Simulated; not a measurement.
## CH₅BO₂Si, SMILES O=CB(O)[SiH3]: vertical energies of changing the electron count, step by step

With the program, Python API.

Notebook, run cell by cell (the value of a cell's last expression is shown):

**Cell 1**
```python
from dataclasses import dataclass

import dft as az


@dataclass(frozen=True)
class RunConfig:
    basis_set: str = "def2-SVPD"
    level: str = "MP2"


opts = RunConfig()


def energy_of(molecule, charge=0, unpaired=0):
    calc = (
        molecule.calculation()
        .basis(gaussian=opts.basis_set)
        .correlation(opts.level)
    )
    if charge:
        calc = calc.charge(charge)
    if unpaired:
        calc = calc.spin("collinear", total=unpaired)
    return calc.run().report["free_energy_ev"]
```

**Cell 2**
```python
GEOMETRY = """
O    -2.58800   -0.60520    0.39680
C    -1.45720   -0.53350    0.67990
B    -0.43000   -0.01690   -0.36620
O    -0.74420    0.43190   -1.68420
Si    1.48680    0.01020    0.10450
H    -1.13600   -0.84510    1.66250
H    -0.96620    1.39330   -1.57680
H     1.96800   -1.32680    0.44890
H     1.68080    0.91250    1.32790
H     2.26900    0.52850   -0.99040
"""

mol = az.Crystal.molecule()
for line in GEOMETRY.strip().splitlines():
    symbol, *xyz = line.split()
    mol = mol.atom(symbol, [float(v) for v in xyz])
```

**Cell 3**
```python
# delta-SCF style differences, no relaxation
parent = energy_of(mol, 0, 0)
cation = energy_of(mol, 1, 1)
print(f"E(N)   = {parent:.5f} eV")
print(f"E(N-1) = {cation:.5f} eV  (1 unpaired)")
print(f"vertical ionisation energy {cation - parent:.3f} eV")
anion = energy_of(mol, -1, 1)
print(f"E(N+1) = {anion:.5f} eV  (1 unpaired)")
print(f"vertical electron affinity {parent - anion:.3f} eV" + ("" if anion < parent else " (unbound in this basis)"))
print(f"fundamental gap IP - EA = {cation + anion - 2 * parent:.3f} eV")
```
Output:
```text
E(N)   = -13729.52510 eV
E(N-1) = -13719.44643 eV  (1 unpaired)
vertical ionisation energy 10.079 eV
E(N+1) = -13730.53060 eV  (1 unpaired)
vertical electron affinity 1.006 eV
fundamental gap IP - EA = 9.073 eV
```

At this unrelaxed geometry removing an electron costs 10.08 eV and adding one releases 1.01 eV.

Reading the output:
- Total energies depend on the basis set; only differences at equal settings carry meaning.
- The geometry is a force-field or estimated start, not a minimum of this method, and the basis set is short of its limit. All parts are taken at fixed geometry, without zero-point energy. At an unrelaxed start these energies can be a whole eV from those at the minimum, and a small affinity can change sign.
- Wall time of the script: 67 s on 1 thread of Arm Neoverse V2, on a shared host, peak memory 0.55 GiB.

(Lines on the test bed's own set-up are left out of the output.)
